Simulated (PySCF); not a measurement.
# C₅H₄F₂: core binding energies at several levels of theory, part 2 of 4

PySCF 2.14.0. Atoms count from 0. The steps go on from the part before.

## 5. Core-electron binding energies: PBE0, X2C

The job: settings as JSON, then the geometry in Å.

```
{"job": {"kind": "xps", "xc": "PBE0"}, "charge": 0, "multiplicity": 1}
F      2.284847     1.183803    -0.362831
C      1.121299     0.583502    -0.175021
C      0.782705    -0.671349    -0.530273
F      1.533550    -1.573791    -1.140309
C     -0.627552    -0.933702    -0.132374
C     -1.046790     0.357653     0.505092
C     -0.016291     1.227009     0.472968
H     -0.702433    -1.782932     0.570712
H     -1.256036    -1.191158    -1.003899
H     -2.035458     0.532822     0.928068
H      0.006846     2.247485     0.857054
```

Level: delta-SCF UKS PBE0, pcX-2 on the ionised atom, pcseg-1 elsewhere, spin-free X2C.

Output:

```text
ground state, core basis on atom 0 (F), 149 functions
  cycle   1  E = -392.32344845  |g| = 5.52e-01
  cycle   2  E = -392.27964470  |g| = 7.69e-01
  cycle   3  E = -392.37507924  |g| = 9.18e-02
  cycle   4  E = -392.37658062  |g| = 3.61e-02
  cycle   5  E = -392.37687250  |g| = 9.27e-03
  cycle   6  E = -392.37688717  |g| = 4.21e-03
  cycle   7  E = -392.37689237  |g| = 5.45e-04
  cycle   8  E = -392.37689335  |g| = 1.81e-04
  E(ground) = -392.37680759 Eh
hole in F 1s of atom 0
  cycle   1  E = -366.02543866  |g| = 2.59e+00
  cycle   2  E = -365.72877650  |g| = 2.20e+00
  cycle   3  E = -366.73519573  |g| = 6.29e-01
  cycle   4  E = -366.84494040  |g| = 4.09e-01
  cycle   5  E = -366.92417617  |g| = 8.62e-02
  cycle   6  E = -366.92763913  |g| = 2.89e-02
  cycle   7  E = -366.92806085  |g| = 5.73e-03
  cycle   8  E = -366.92807680  |g| = 3.80e-03
  cycle   9  E = -366.92808724  |g| = 8.05e-04
  cycle  10  E = -366.92808889  |g| = 5.64e-04
  cycle  11  E = -366.92808891  |g| = 2.17e-04
  E(ion) = -366.92799301 Eh   <S^2> = 0.7554   hole on atom = 1.000   binding energy = 692.498 eV
ground state, core basis on atom 1 (C), 149 functions
  cycle   1  E = -392.33316470  |g| = 9.91e-02
  cycle   2  E = -392.33186368  |g| = 1.21e-01
  cycle   3  E = -392.33418323  |g| = 1.61e-02
  cycle   4  E = -392.33421447  |g| = 8.35e-03
  cycle   5  E = -392.33423132  |g| = 6.60e-04
  cycle   6  E = -392.33423165  |g| = 1.69e-04
  E(ground) = -392.33391169 Eh
hole in C 1s of atom 1
  cycle   1  E = -381.02504987  |g| = 1.52e+00
  cycle   2  E = -380.23850045  |g| = 1.97e+00
  cycle   3  E = -381.50926671  |g| = 4.39e-01
  cycle   4  E = -381.56297073  |g| = 2.40e-01
  cycle   5  E = -381.58501276  |g| = 5.48e-02
  cycle   6  E = -381.58619403  |g| = 1.73e-02
  cycle   7  E = -381.58637392  |g| = 5.55e-03
  cycle   8  E = -381.58641882  |g| = 3.60e-03
  cycle   9  E = -381.58645300  |g| = 2.02e-03
  cycle  10  E = -381.58646794  |g| = 1.38e-03
  cycle  11  E = -381.58647260  |g| = 4.97e-04
  E(ion) = -381.58614606 Eh   <S^2> = 0.7850   hole on atom = 1.000   binding energy = 292.462 eV
ground state, core basis on atom 2 (C), 149 functions
  cycle   1  E = -392.33387900  |g| = 6.81e-02
  cycle   2  E = -392.33340303  |g| = 5.81e-02
  cycle   3  E = -392.33397302  |g| = 2.92e-02
  cycle   4  E = -392.33417218  |g| = 6.75e-03
  cycle   5  E = -392.33418319  |g| = 4.10e-04
  E(ground) = -392.33377589 Eh
hole in C 1s of atom 2
  cycle   1  E = -381.02586585  |g| = 1.53e+00
  cycle   2  E = -380.21049125  |g| = 1.99e+00
  cycle   3  E = -381.53686473  |g| = 3.88e-01
  cycle   4  E = -381.57844586  |g| = 2.25e-01
  cycle   5  E = -381.59659331  |g| = 6.37e-02
  cycle   6  E = -381.59833063  |g| = 1.65e-02
  cycle   7  E = -381.59849299  |g| = 4.76e-03
  cycle   8  E = -381.59852126  |g| = 3.44e-03
  cycle   9  E = -381.59853923  |g| = 1.72e-03
  cycle  10  E = -381.59854715  |g| = 1.01e-03
  cycle  11  E = -381.59854951  |g| = 3.78e-04
  E(ion) = -381.59815016 Eh   <S^2> = 0.7803   hole on atom = 1.000   binding energy = 292.131 eV
ground state, core basis on atom 3 (F), 149 functions
  cycle   1  E = -392.37661647  |g| = 1.13e-01
  cycle   2  E = -392.37632225  |g| = 6.11e-02
  cycle   3  E = -392.37651791  |g| = 5.04e-02
  cycle   4  E = -392.37689599  |g| = 3.17e-03
  cycle   5  E = -392.37689733  |g| = 8.40e-04
  cycle   6  E = -392.37689867  |g| = 2.33e-04
  E(ground) = -392.37682642 Eh
hole in F 1s of atom 3
  cycle   1  E = -366.02253834  |g| = 2.60e+00
  cycle   2  E = -365.99127335  |g| = 2.08e+00
  cycle   3  E = -366.83638422  |g| = 4.48e-01
  cycle   4  E = -366.86345435  |g| = 3.61e-01
  cycle   5  E = -366.92889923  |g| = 2.82e-02
  cycle   6  E = -366.92909481  |g| = 1.93e-02
  cycle   7  E = -366.92924768  |g| = 4.57e-03
  cycle   8  E = -366.92925550  |g| = 1.11e-03
  cycle   9  E = -366.92925578  |g| = 4.36e-04
  E(ion) = -366.92915774 Eh   <S^2> = 0.7553   hole on atom = 1.000   binding energy = 692.466 eV
ground state, core basis on atom 4 (C), 149 functions
  cycle   1  E = -392.32610026  |g| = 8.70e-02
  cycle   2  E = -392.32528166  |g| = 9.66e-02
  cycle   3  E = -392.32674950  |g| = 1.77e-02
  cycle   4  E = -392.32679810  |g| = 5.19e-03
  cycle   5  E = -392.32680263  |g| = 6.46e-04
  cycle   6  E = -392.32680324  |g| = 2.21e-04
  E(ground) = -392.32647874 Eh
hole in C 1s of atom 4
  cycle   1  E = -381.07328782  |g| = 1.52e+00
  cycle   2  E = -380.60324109  |g| = 1.68e+00
  cycle   3  E = -381.56605412  |g| = 3.59e-01
  cycle   4  E = -381.59670260  |g| = 2.38e-01
  cycle   5  E = -381.62307775  |g| = 3.44e-02
  cycle   6  E = -381.62352895  |g| = 1.60e-02
  cycle   7  E = -381.62362132  |g| = 3.57e-03
  cycle   8  E = -381.62362893  |g| = 1.46e-03
  cycle   9  E = -381.62363134  |g| = 6.72e-04
  cycle  10  E = -381.62363151  |g| = 3.89e-04
  E(ion) = -381.62339671 Eh   <S^2> = 0.7623   hole on atom = 1.000   binding energy = 291.246 eV
ground state, core basis on atom 5 (C), 149 functions
  cycle   1  E = -392.32777936  |g| = 6.07e-02
  cycle   2  E = -392.32767148  |g| = 2.91e-02
  cycle   3  E = -392.32767204  |g| = 2.88e-02
  cycle   4  E = -392.32787943  |g| = 4.15e-03
  cycle   5  E = -392.32788527  |g| = 3.05e-04
  E(ground) = -392.32774695 Eh
hole in C 1s of atom 5
  cycle   1  E = -381.08659103  |g| = 1.52e+00
  cycle   2  E = -380.30246945  |g| = 1.88e+00
  cycle   3  E = -381.57598546  |g| = 4.18e-01
  cycle   4  E = -381.62681909  |g| = 2.68e-01
  cycle   5  E = -381.66292815  |g| = 7.13e-02
  cycle   6  E = -381.66525178  |g| = 1.79e-02
  cycle   7  E = -381.66543471  |g| = 4.91e-03
  cycle   8  E = -381.66546740  |g| = 2.74e-03
  cycle   9  E = -381.66548549  |g| = 1.82e-03
  cycle  10  E = -381.66549466  |g| = 9.44e-04
  cycle  11  E = -381.66549757  |g| = 5.22e-04
  cycle  12  E = -381.66549758  |g| = 1.98e-04
  E(ion) = -381.66541852 Eh   <S^2> = 0.7829   hole on atom = 1.000   binding energy = 290.137 eV
ground state, core basis on atom 6 (C), 149 functions
  cycle   1  E = -392.32835234  |g| = 6.19e-02
  cycle   2  E = -392.32807825  |g| = 4.02e-02
  cycle   3  E = -392.32818822  |g| = 3.42e-02
  cycle   4  E = -392.32849062  |g| = 1.65e-03
  cycle   5  E = -392.32849119  |g| = 3.99e-04
  E(ground) = -392.32819247 Eh
hole in C 1s of atom 6
  cycle   1  E = -381.08440076  |g| = 1.52e+00
  cycle   2  E = -380.49041004  |g| = 1.77e+00
  cycle   3  E = -381.58438486  |g| = 3.78e-01
  cycle   4  E = -381.62737257  |g| = 2.17e-01
  cycle   5  E = -381.64839472  |g| = 4.62e-02
  cycle   6  E = -381.64936150  |g| = 1.27e-02
  cycle   7  E = -381.64947550  |g| = 5.31e-03
  cycle   8  E = -381.64953539  |g| = 3.72e-03
  cycle   9  E = -381.64958711  |g| = 2.28e-03
  cycle  10  E = -381.64962686  |g| = 1.77e-03
  cycle  11  E = -381.64963270  |g| = 6.76e-04
  cycle  12  E = -381.64963609  |g| = 3.03e-04
  E(ion) = -381.64934696 Eh   <S^2> = 0.7952   hole on atom = 1.000   binding energy = 290.586 eV
```

Wall time 59 s (1 thread of Arm Neoverse V1, shared host); peak memory 0.64 GiB.

Binding energies by hole, beside the orbital energy of the ground state; the difference holds orbital relaxation and, for a density functional, its self-interaction error:

```
     hole  stands for                      environment  ΔSCF (eV)  −ε (eV)   ⟨S²⟩
F1s on F0          F0                 vinylic fluorine     692.50    675.3  0.755
C1s on C1          C1  fully substituted alkene carbon     292.46    280.8  0.785
C1s on C2          C2  fully substituted alkene carbon     292.13    280.7  0.780
F1s on F3          F3                 vinylic fluorine     692.47    675.4  0.755
C1s on C4          C4                  allylic sp3 CH2     291.25    279.2  0.762
C1s on C5          C5                        alkene CH     290.14    278.9  0.783
C1s on C6          C6                        alkene CH     290.59    279.0  0.795
```

## 6. Core-electron binding energies: PBE, X2C

The job, as its differences from that of step 5:

```diff
@@ -1,2 +1,2 @@
-{"job": {"kind": "xps", "xc": "PBE0"}, "charge": 0, "multiplicity": 1}
+{"job": {"kind": "xps", "xc": "PBE"}, "charge": 0, "multiplicity": 1}
 F      2.284847     1.183803    -0.362831
```

Level: delta-SCF UKS PBE, pcX-2 on the ionised atom, pcseg-1 elsewhere, spin-free X2C.

Output:

```text
ground state, core basis on atom 0 (F), 149 functions
  cycle   1  E = -392.30260332  |g| = 5.98e-01
  cycle   2  E = -392.17419205  |g| = 1.03e+00
  cycle   3  E = -392.35876759  |g| = 2.21e-01
  cycle   4  E = -392.36983164  |g| = 7.43e-02
  cycle   5  E = -392.37100720  |g| = 3.16e-02
  cycle   6  E = -392.37123453  |g| = 6.19e-03
  cycle   7  E = -392.37124179  |g| = 2.39e-03
  cycle   8  E = -392.37124317  |g| = 2.93e-04
  E(ground) = -392.37113776 Eh
hole in F 1s of atom 0
  cycle   1  E = -366.02705836  |g| = 2.61e+00
  cycle   2  E = -364.17138802  |g| = 2.86e+00
  cycle   3  E = -366.01799994  |g| = 1.26e+00
  cycle   4  E = -366.77519216  |g| = 5.68e-01
  cycle   5  E = -366.85565739  |g| = 3.77e-01
  cycle   6  E = -366.92796160  |g| = 1.06e-01
  cycle   7  E = -366.93214397  |g| = 5.04e-02
  cycle   8  E = -366.93343241  |g| = 6.16e-03
  cycle   9  E = -366.93344862  |g| = 2.30e-03
  cycle  10  E = -366.93345007  |g| = 8.69e-04
  cycle  11  E = -366.93344981  |g| = 2.02e-04
  E(ion) = -366.93332953 Eh   <S^2> = 0.7543   hole on atom = 1.000   binding energy = 692.198 eV
ground state, core basis on atom 1 (C), 149 functions
  cycle   1  E = -392.32721964  |g| = 1.09e-01
  cycle   2  E = -392.32362498  |g| = 1.67e-01
  cycle   3  E = -392.32812827  |g| = 3.31e-02
  cycle   4  E = -392.32812989  |g| = 2.87e-02
  cycle   5  E = -392.32834926  |g| = 3.31e-03
  cycle   6  E = -392.32835028  |g| = 3.45e-04
  E(ground) = -392.32794076 Eh
hole in C 1s of atom 1
  cycle   1  E = -381.03953448  |g| = 1.53e+00
  cycle   2  E = -378.41978080  |g| = 2.77e+00
  cycle   3  E = -381.29960830  |g| = 8.24e-01
  cycle   4  E = -381.47190936  |g| = 5.77e-01
  cycle   5  E = -381.58894984  |g| = 1.60e-01
  cycle   6  E = -381.59617662  |g| = 9.86e-02
  cycle   7  E = -381.60086942  |g| = 2.09e-02
  cycle   8  E = -381.60104250  |g| = 6.61e-03
  cycle   9  E = -381.60106143  |g| = 3.29e-03
  cycle  10  E = -381.60106672  |g| = 1.08e-03
  cycle  11  E = -381.60106805  |g| = 6.84e-04
  cycle  12  E = -381.60106739  |g| = 2.97e-04
  E(ion) = -381.60063832 Eh   <S^2> = 0.7701   hole on atom = 1.000   binding energy = 291.905 eV
ground state, core basis on atom 2 (C), 149 functions
  cycle   1  E = -392.32790120  |g| = 8.42e-02
  cycle   2  E = -392.32591529  |g| = 1.00e-01
  cycle   3  E = -392.32742301  |g| = 5.79e-02
  cycle   4  E = -392.32818576  |g| = 2.71e-02
  cycle   5  E = -392.32832748  |g| = 1.75e-03
  cycle   6  E = -392.32832850  |g| = 1.10e-03
  cycle   7  E = -392.32832794  |g| = 2.47e-04
  E(ground) = -392.32781829 Eh
hole in C 1s of atom 2
  cycle   1  E = -381.04034260  |g| = 1.54e+00
  cycle   2  E = -376.81983696  |g| = 3.14e+00
  cycle   3  E = -380.18546581  |g| = 1.74e+00
  cycle   4  E = -381.50367585  |g| = 5.59e-01
  cycle   5  E = -381.56749726  |g| = 3.53e-01
  cycle   6  E = -381.60353860  |g| = 1.47e-01
  cycle   7  E = -381.61066060  |g| = 4.63e-02
  cycle   8  E = -381.61172115  |g| = 1.71e-02
  cycle   9  E = -381.61185114  |g| = 6.35e-03
  cycle  10  E = -381.61187155  |g| = 1.79e-03
  cycle  11  E = -381.61187308  |g| = 7.46e-04
  cycle  12  E = -381.61187329  |g| = 2.73e-04
  E(ion) = -381.61137485 Eh   <S^2> = 0.7694   hole on atom = 1.000   binding energy = 291.609 eV
ground state, core basis on atom 3 (F), 149 functions
  cycle   1  E = -392.37084048  |g| = 1.41e-01
  cycle   2  E = -392.36956128  |g| = 1.05e-01
  cycle   3  E = -392.36989935  |g| = 9.46e-02
  cycle   4  E = -392.37121872  |g| = 1.06e-02
  cycle   5  E = -392.37124502  |g| = 2.56e-03
  cycle   6  E = -392.37124633  |g| = 1.12e-03
  cycle   7  E = -392.37124753  |g| = 1.61e-04
  E(ground) = -392.37117864 Eh
hole in F 1s of atom 3
  cycle   1  E = -366.02362204  |g| = 2.61e+00
  cycle   2  E = -363.75938021  |g| = 2.93e+00
  cycle   3  E = -365.28271347  |g| = 1.60e+00
  cycle   4  E = -366.75538432  |g| = 5.87e-01
  cycle   5  E = -366.84625881  |g| = 3.98e-01
  cycle   6  E = -366.90949784  |g| = 2.13e-01
  cycle   7  E = -366.93345175  |g| = 3.47e-02
  cycle   8  E = -366.93398615  |g| = 1.30e-02
  cycle   9  E = -366.93406187  |g| = 4.34e-03
  cycle  10  E = -366.93407229  |g| = 1.44e-03
  cycle  11  E = -366.93407241  |g| = 4.67e-04
  E(ion) = -366.93397434 Eh   <S^2> = 0.7543   hole on atom = 1.000   binding energy = 692.182 eV
ground state, core basis on atom 4 (C), 149 functions
  cycle   1  E = -392.32105489  |g| = 9.24e-02
  cycle   2  E = -392.31918465  |g| = 1.19e-01
  cycle   3  E = -392.32131866  |g| = 4.00e-02
  cycle   4  E = -392.32147455  |g| = 2.45e-02
  cycle   5  E = -392.32163958  |g| = 2.58e-03
  cycle   6  E = -392.32164143  |g| = 7.05e-04
  cycle   7  E = -392.32164137  |g| = 1.39e-04
  E(ground) = -392.32124197 Eh
hole in C 1s of atom 4
  cycle   1  E = -381.08338505  |g| = 1.53e+00
  cycle   2  E = -379.81479770  |g| = 2.22e+00
  cycle   3  E = -381.46358733  |g| = 6.00e-01
  cycle   4  E = -381.49426754  |g| = 5.28e-01
  cycle   5  E = -381.63040838  |g| = 1.12e-01
  cycle   6  E = -381.63399078  |g| = 6.68e-02
  cycle   7  E = -381.63563653  |g| = 1.62e-02
  cycle   8  E = -381.63574044  |g| = 8.40e-03
  cycle   9  E = -381.63577459  |g| = 2.44e-03
  cycle  10  E = -381.63577724  |g| = 7.67e-04
  cycle  11  E = -381.63577750  |g| = 2.88e-04
  E(ion) = -381.63550147 Eh   <S^2> = 0.7600   hole on atom = 1.000   binding energy = 290.774 eV
ground state, core basis on atom 5 (C), 149 functions
  cycle   1  E = -392.32249281  |g| = 7.53e-02
  cycle   2  E = -392.32180015  |g| = 5.52e-02
  cycle   3  E = -392.32118323  |g| = 7.21e-02
  cycle   4  E = -392.32260098  |g| = 1.24e-02
  cycle   5  E = -392.32263355  |g| = 1.19e-03
  cycle   6  E = -392.32263381  |g| = 4.42e-04
  E(ground) = -392.32248720 Eh
hole in C 1s of atom 5
  cycle   1  E = -381.09944592  |g| = 1.53e+00
  cycle   2  E = -379.41593856  |g| = 2.36e+00
  cycle   3  E = -381.46412808  |g| = 6.42e-01
  cycle   4  E = -381.50102728  |g| = 5.74e-01
  cycle   5  E = -381.66778304  |g| = 1.40e-01
  cycle   6  E = -381.67582248  |g| = 6.98e-02
  cycle   7  E = -381.67797100  |g| = 1.94e-02
  cycle   8  E = -381.67810210  |g| = 7.69e-03
  cycle   9  E = -381.67813670  |g| = 1.74e-03
  cycle  10  E = -381.67813682  |g| = 8.60e-04
  cycle  11  E = -381.67813786  |g| = 3.83e-04
  E(ion) = -381.67806872 Eh   <S^2> = 0.7709   hole on atom = 1.000   binding energy = 289.649 eV
ground state, core basis on atom 6 (C), 149 functions
  cycle   1  E = -392.32298066  |g| = 7.68e-02
  cycle   2  E = -392.32180353  |g| = 7.16e-02
  cycle   3  E = -392.32185307  |g| = 6.93e-02
  cycle   4  E = -392.32316423  |g| = 6.41e-03
  cycle   5  E = -392.32317652  |g| = 1.47e-03
  cycle   6  E = -392.32317694  |g| = 8.01e-04
  cycle   7  E = -392.32317617  |g| = 1.27e-04
  E(ground) = -392.32281862 Eh
hole in C 1s of atom 6
  cycle   1  E = -381.09704275  |g| = 1.53e+00
  cycle   2  E = -379.72583677  |g| = 2.25e+00
  cycle   3  E = -381.51571176  |g| = 5.56e-01
  cycle   4  E = -381.50719061  |g| = 5.44e-01
  cycle   5  E = -381.63917615  |g| = 2.06e-01
  cycle   6  E = -381.66036355  |g| = 7.20e-02
  cycle   7  E = -381.66277474  |g| = 2.35e-02
  cycle   8  E = -381.66300719  |g| = 9.72e-03
  cycle   9  E = -381.66304876  |g| = 2.57e-03
  cycle  10  E = -381.66305388  |g| = 1.03e-03
  cycle  11  E = -381.66305605  |g| = 4.93e-04
  E(ion) = -381.66270542 Eh   <S^2> = 0.7717   hole on atom = 1.000   binding energy = 290.076 eV
```

Run time: 30 s. Hardware: 1 thread of Arm Neoverse V1, shared host; peak memory 0.57 GiB.

The holes in one table. −ε is the ground-state orbital energy:

```
     hole  stands for                      environment  ΔSCF (eV)  −ε (eV)   ⟨S²⟩
F1s on F0          F0                 vinylic fluorine     692.20    661.2  0.754
C1s on C1          C1  fully substituted alkene carbon     291.90    271.3  0.770
C1s on C2          C2  fully substituted alkene carbon     291.61    271.3  0.769
F1s on F3          F3                 vinylic fluorine     692.18    661.3  0.754
C1s on C4          C4                  allylic sp3 CH2     290.77    269.9  0.760
C1s on C5          C5                        alkene CH     289.65    269.5  0.771
C1s on C6          C6                        alkene CH     290.08    269.6  0.772
```

(Part 2 of 4 ends here.)
